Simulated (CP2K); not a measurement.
**VH3SO3 (VS(OH)3): levels of theory compared**

Aim: a comparison of 3 runs (PM6, GFN0-xTB, IPEA1-xTB) of VH3SO3 (VS(OH)3). 

Program for the calculation: CP2K 2026.2.

3 further runs of the same task are left out: 2 that didn't finish, 1 set aside as unsound or not needed.

## (1) Starting point

VH3SO3: 8 atoms, total charge 0, spin state singlet. SMILES: `[OH][V]([OH])([OH])=[S]`. The shape comes from GFN2-xTB, which is rough for such elements, and wasn't checked as a minimum. This is one conformer, not always the lowest.

Bond lengths: V1–S2 2.064 Å, V1–O3 1.623 Å, V1–O5 1.623 Å, V1–O7 1.624 Å, O3–H4 0.958 Å, O5–H6 0.957 Å, O7–H8 0.958 Å. Angles: S2–V1–O3 102.3°, S2–V1–O5 102.4°, S2–V1–O7 102.3°, O3–V1–O5 115.7°, O3–V1–O7 115.4°, O5–V1–O7 115.6°, V1–O3–H4 167.5°, V1–O5–H6 169.7°, V1–O7–H8 167.2°.

## (2) A single-point energy at PM6 (run 1)

The input, molecule.xyz:

```xyz
8

V     -0.000340     0.002730     0.004720
S      0.016920    -0.021070     2.068050
O      1.556100     0.295570    -0.350690
H      2.498610     0.465030    -0.353630
O     -1.036440     1.208830    -0.320130
H     -1.661600     1.933690    -0.341540
O     -0.528270    -1.490370    -0.353810
H     -0.844990    -2.394390    -0.352970
```

The input, molecule.inp:

```
&GLOBAL
 PROJECT_NAME molecule
 RUN_TYPE ENERGY
 PRINT_LEVEL MEDIUM
&END GLOBAL
&FORCE_EVAL
 METHOD Quickstep
 &DFT
  &QS
   METHOD PM6
   EPS_DEFAULT 1.0E-10
   &SE
    &COULOMB
     CUTOFF [angstrom] 50
     RC_RANGE [angstrom] 0
    &END COULOMB
    &EXCHANGE
     CUTOFF [angstrom] 50
     RC_RANGE [angstrom] 0
    &END EXCHANGE
   &END SE
  &END QS
  # cluster boundary conditions
  &POISSON
   PERIODIC NONE
   POISSON_SOLVER ANALYTIC
  &END POISSON
  &SCF
   SCF_GUESS MOPAC
   EPS_SCF 1.0E-06
   MAX_SCF 87
   EPS_DIIS 0.5
   &DIAGONALIZATION
    ALGORITHM STANDARD
   &END DIAGONALIZATION
   &MIXING
    METHOD DIRECT_P_MIXING
    ALPHA 1
   &END MIXING
  &END SCF
  # extra output
  &PRINT
   &MOMENTS
    PERIODIC F
    REFERENCE COM
    MAX_MOMENT 1
   &END MOMENTS
   &MO ON
    ENERGIES T
    OCCUPATION_NUMBERS T
    NDIGITS 6
    &EACH
     QS_SCF 0
    &END EACH
    ADD_LAST NUMERIC
   &END MO
   &HIRSHFELD OFF
   &END HIRSHFELD
  &END PRINT
 &END DFT
 &SUBSYS
  # vacuum box
  &CELL
   ABC 14.2 14.3 12.4
   PERIODIC NONE
  &END CELL
  &TOPOLOGY
   COORD_FILE_NAME molecule.xyz
   COORD_FILE_FORMAT XYZ
   &CENTER_COORDINATES
   &END CENTER_COORDINATES
  &END TOPOLOGY
 &END SUBSYS
&END FORCE_EVAL
```

Started as:

```console
$ OMP_NUM_THREADS=1 cp2k.psmp -i molecule.inp -o molecule.out
```

The program printed:

```text
CP2K| version string:                                       CP2K version 2026.2
[...]
 GLOBAL| Method name                                                        CP2K
[...]
 GLOBAL| Run type                                                         ENERGY
[...]
                             - Atoms:                                          8
[...]
                             - Spherical basis functions:                     33
[...]
 Number of electrons:                                                         32
[...]
     1 P_Mix/Diag. 0.10E+01    0.0     1.09230337       -37.8279862030 -3.78E+01
[...]
    19 DIIS/Diag.  0.21E-06    0.0     0.00000035       -44.0315037978 -1.23E-12
  *** SCF run converged in    19 steps ***
  Core-core repulsion energy [eV]:                           2190.52072416121518
  Core Hamiltonian energy [eV]:                             -1993.14989784654131
  Two-electron integral energy [eV]:                        -2791.05795587672173
  Electronic energy [eV]:                                   -3388.67887578490217
  Total energy [eV]:                                        -1198.15815162368699
  Atomic reference energy [eV]:                              1190.21457133372951
  Heat of formation [kcal/mol]:                              -183.18332774667604
[...]
 SE_DIPOLE| Moment [Debye]          0.04794847      -0.05757496       5.50810549
 SE_DIPOLE| Derivative [a.u.]       0.00000000       0.00000000       0.00000000
 ENERGY| Total FORCE_EVAL ( QS ) energy [hartree]            -44.031503797812306
[...]
```

It took 0.4 s on 1 thread of Arm Neoverse N1, shared host; peak memory 0.14 GiB.

## (3) Energy and gradient at GFN0-xTB (run 2)

molecule.xyz is that of step 2.

The input, job.inp:

```
&FORCE_EVAL
  METHOD QUICKSTEP
  &DFT
    # Quickstep
    &QS
      METHOD XTB
      EPS_DEFAULT 1.0E-10
      &XTB
        GFN_TYPE 0
        CHECK_ATOMIC_CHARGES F
      &END XTB
    &END QS
    &POISSON
      PERIODIC NONE
      POISSON_SOLVER ANALYTIC
    &END POISSON
    &SCF
      SCF_GUESS RANDOM
      EPS_SCF 1.0E-07
      MAX_SCF 75
      ADDED_MOS 2
      &DIAGONALIZATION
        ALGORITHM STANDARD
      &END DIAGONALIZATION
      &MIXING
        METHOD DIRECT_P_MIXING
        ALPHA 0.6
      &END MIXING
      &SMEAR ON
        METHOD FERMI_DIRAC
        ELECTRONIC_TEMPERATURE [K] 300
      &END SMEAR
    &END SCF
    # extra output
    &PRINT
      &MOMENTS
        PERIODIC F
        REFERENCE COM
        MAX_MOMENT 1
      &END MOMENTS
      &MO ON
        ENERGIES T
        OCCUPATION_NUMBERS T
        NDIGITS 6
        &EACH
          QS_SCF 0
        &END EACH
        ADD_LAST NUMERIC
      &END MO
      &HIRSHFELD OFF
      &END HIRSHFELD
    &END PRINT
  &END DFT
  # atoms, cell and kinds
  &SUBSYS
    # vacuum box
    &CELL
      ABC 16.2 16.3 14.4
      PERIODIC NONE
    &END CELL
    &TOPOLOGY
      COORD_FILE_NAME molecule.xyz
      COORD_FILE_FORMAT XYZ
      &CENTER_COORDINATES
      &END CENTER_COORDINATES
    &END TOPOLOGY
  &END SUBSYS
  &PRINT
    &FORCES ON
    &END FORCES
  &END PRINT
&END FORCE_EVAL

&GLOBAL
  PROJECT job
  RUN_TYPE ENERGY_FORCE
  PRINT_LEVEL LOW
&END GLOBAL
```

Started as:

```console
$ OMP_NUM_THREADS=1 cp2k.psmp -i job.inp -o job.out
```

The program printed:

```text
CP2K| version string:                                       CP2K version 2026.2
[...]
 GLOBAL| Method name                                                        CP2K
[...]
 GLOBAL| Run type                                                   ENERGY_FORCE
[...]
                             - Atoms:                                          8
[...]
                             - Spherical basis functions:                     36
[...]
 Number of electrons:                                                         32
[...]
  Fermi energy:                                                -0.28747186356787
[...]
 TB_DIPOLE| Moment [Debye]         -0.11275922       0.16939936     -12.81756906
 TB_DIPOLE| Derivative [a.u.]       0.00000000       0.00000000       0.00000000
[...]
 ENERGY| Total FORCE_EVAL ( QS ) energy [hartree]            -16.614100378902872
 FORCES| Atomic forces [hartree/bohr]
 FORCES|   Atom     x               y               z               |f|
 FORCES|      1  6.03687831E-05 -2.75605370E-04  2.03829344E-02   2.03848869E-02
 FORCES|      2  1.96879564E-05 -3.55017936E-05  1.65980359E-04   1.70872679E-04
 FORCES|      3 -9.52741069E-03 -1.64334895E-03 -8.85584774E-03   1.31109950E-02
 FORCES|      4 -8.20293592E-04 -1.68024457E-04  2.06152950E-03   2.22508824E-03
 FORCES|      5  6.47254506E-03 -7.49825911E-03 -9.08439697E-03   1.34403868E-02
 FORCES|      6  3.59494194E-04 -4.10293169E-04  2.05828234E-03   2.12934327E-03
 FORCES|      7  3.05292598E-03  9.01674217E-03 -8.79313592E-03   1.29592143E-02
 FORCES|      8  3.82682315E-04  1.01429068E-03  2.06465407E-03   2.33195792E-03
 FORCES| Sum     5.53485209E-17  6.02816408E-17 -1.43114687E-17
 FORCES| Total atomic force                                       8.30791979E-17
[...]
```

It took 0.38 s on 1 thread of Arm Neoverse N1, shared host; peak memory 0.14 GiB.

## (4) Energy and forces at IPEA1-xTB (run 3)

molecule.xyz is that of step 3.

The input, job.py:

```python
import numpy as np
from ase.io import read
from ase.calculators.cp2k import CP2K

atoms = read("molecule.xyz")
atoms.set_cell([12.2, 12.3, 10.4])
atoms.center()
template = """
&FORCE_EVAL
  METHOD QUICKSTEP
  &DFT
    CHARGE 0
    MULTIPLICITY 1
    &QS
      METHOD XTB
      EPS_DEFAULT 1.0E-10
      &XTB
        GFN_TYPE TBLITE
        &TBLITE
          METHOD IPEA1
        &END TBLITE
        CHECK_ATOMIC_CHARGES F
      &END XTB
    &END QS
    &POISSON
      PERIODIC NONE
      POISSON_SOLVER ANALYTIC
    &END POISSON
    &SCF
      SCF_GUESS ATOMIC
      EPS_SCF 1.0E-07
      MAX_SCF 150
      ADDED_MOS 8
      LEVEL_SHIFT 0.1
      &DIAGONALIZATION
        ALGORITHM STANDARD
      &END DIAGONALIZATION
      &MIXING
        METHOD DIRECT_P_MIXING
        ALPHA 0.4
      &END MIXING
      &SMEAR ON
        METHOD FERMI_DIRAC
        ELECTRONIC_TEMPERATURE [K] 300
      &END SMEAR
    &END SCF
    &PRINT
      &MOMENTS
        PERIODIC F
        REFERENCE COM
        MAX_MOMENT 1
      &END MOMENTS
      &MO ON
        ENERGIES T
        OCCUPATION_NUMBERS T
        NDIGITS 6
        &EACH
          QS_SCF 0
        &END EACH
        ADD_LAST NUMERIC
      &END MO
      &HIRSHFELD OFF
      &END HIRSHFELD
    &END PRINT
  &END DFT
  &SUBSYS
  &END SUBSYS
&END FORCE_EVAL
"""
calc = CP2K(command="cp2k.psmp -s", label="molecule", inp=template, basis_set=None, basis_set_file=None, potential_file=None, pseudo_potential=None, xc=None, cutoff=None, max_scf=None, charge=None, uks=False,
            force_eval_method=None, print_level="LOW", poisson_solver=None, stress_tensor=False)
atoms.calc = calc
print("E / eV:", round(atoms.get_potential_energy(), 6))
forces = atoms.get_forces()
print(np.array2string(forces, precision=5, suppress_small=True))
print("largest force / (eV/A): %.4f" % np.linalg.norm(forces, axis=1).max())
```

Started as:

```console
$ OMP_NUM_THREADS=1 python job.py
```

The program printed:

```text
E / eV: -579.851987
[[-0.02971  0.02435 -1.16681]
 [ 0.00477 -0.00578  0.73343]
 [-0.05776 -0.01972  0.20493]
 [-0.47478 -0.08204 -0.0581 ]
 [ 0.0601  -0.07171  0.17329]
 [ 0.31277 -0.35976 -0.03563]
 [ 0.02056  0.04584  0.20933]
 [ 0.16406  0.46883 -0.06043]]
largest force / (eV/A): 1.1674
```

molecule.out:

```text
CP2K| version string:                                       CP2K version 2026.2
 CP2K| Input file name                                              molecule.inp

[... 25 lines left out ...]
 *** WARNING in qs_kind_types.F:2330 :: Information provided in the input ***
[... 125 lines left out ...]
  Repulsive potential energy:                                   0.12974017818416
[... 4 lines left out ...]
  Electronic entropic energy:                                  -0.00000000000000
[... 5 lines left out ...]
 TB_DIPOLE| Dipole type                                             non-periodic
[... 3 lines left out ...]
 TB_DIPOLE| Derivative [a.u.]       0.00000000       0.00000000       0.00000000
[... 39 lines left out ...]
 -------------------------------------------------------------------------------
```

Run time: 1.3 s. Hardware: 1 thread of Arm Neoverse N1, shared host; peak memory 0.14 GiB.

## (5) Overview of the runs

| run | level | task | SCF convergence threshold | energy (Eh) | dipole moment (D) | HOMO energy (eV) | wall time |
| --- | --- | --- | --- | --- | --- | --- | --- |
| 1 | PM6 | energy | 1e-06 | -44.031504 | 5.51 | -7.25 | 0.4 s |
| 2 | GFN0-xTB | gradient | 1e-07 | -16.614100 | 12.82 | -11.13 | 0.38 s |
| 3 | IPEA1-xTB | gradient | 1e-07 | -21.309169 | 2.56 | -10.86 | 1.3 s |

## (6) Results

```
                                        quantity         value
                             run 3: total energy  -21.30917 Eh
run 3: dipole moment (from atomic charges alone)        2.56 D
                              run 3: HOMO energy     -10.86 eV
                              run 3: LUMO energy      -7.50 eV
                            run 3: HOMO–LUMO gap       3.36 eV
```

In words: The dipole moment (its size) runs from 2.56 D (IPEA1-xTB) to 12.82 D (GFN0-xTB). Some of these are taken from atomic charges alone. Force-field and semi-empirical energies have zeros of their own, so their totals don't compare. All runs together took 2.1 s, the longest 1.3 s.
